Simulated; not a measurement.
Working through an atomisation energy of AlH5SSi, SMILES [SiH3][AlH][SH]

With the DFT code, driven from Python.

Run as a notebook:

**Cell 1**
```python
from collections import Counter

import dft as az
```

**Cell 2**
```python
def total_energy(molecule, charge=0, unpaired=0):
    calc = (
        molecule.calculation()
        .basis(gaussian="def2-SVPD")
        .functional("r2scan0")
    )
    if charge:
        calc = calc.charge(charge)
    if unpaired:
        calc = calc.spin("collinear", total=unpaired)
    return calc.run(threads=1, pin="off").report["free_energy_ev"]

GEOMETRY = """
Si   -0.86300    1.05290   -0.08050
Al    0.87160   -0.41780   -0.38940
S     0.53870   -2.61800    0.02830
H    -2.02460    0.37420    0.36610
H    -1.20750    1.75300   -1.38850
H    -0.53740    2.12320    0.90790
H     2.32460    0.11700   -0.88070
H     0.98970   -2.44150    1.38090
"""
```

**Cell 3**
```python
alh5ssi = az.Crystal.molecule()
for line in GEOMETRY.strip().splitlines():
    symbol, *xyz = line.split()
    alh5ssi = alh5ssi.atom(symbol, [float(v) for v in xyz])

unpaired = {"Si": 2, "Al": 1, "S": 2, "H": 1}
counts = Counter(site.symbol for site in alh5ssi.cartesian_sites)
atom_energy = {s: total_energy(az.Crystal.molecule().atom(s, (0, 0, 0)), 0, unpaired[s]) for s in counts}
whole = total_energy(alh5ssi, 0, 0)
for s, e in atom_energy.items():
    print(f"{s:2s} x{counts[s]}  {e:14.5f} eV")
print(f"AlH5SSi: {whole:.5f} eV")
split = sum(counts[s] * e for s, e in atom_energy.items()) - whole
print(f"atomisation energy (no zero-point term): {23.060548 * split:.1f} kcal/mol, {split / sum(counts.values()):.3f} eV an atom")
```
Output:
```text
Si x1     -7870.73857 eV
Al x1     -6591.82980 eV
S  x1    -10828.88280 eV
H  x5       -13.58464 eV
AlH5SSi: -25381.30650 eV
atomisation energy (no zero-point term): 505.8 kcal/mol, 2.742 eV an atom
```

505.8 kcal/mol from the electronic energies, without the zero-point term.

Reading the output:
- Total energies depend on the basis set; only differences at equal settings carry meaning.
- The geometry is a force-field or estimated start, not a minimum of this method, and the basis set is short of its limit. All parts are taken at fixed geometry, without zero-point energy.
- Wall time of the script: 8.6 s on 1 thread of Arm Neoverse V2, on a shared host, peak memory 0.31 GiB.
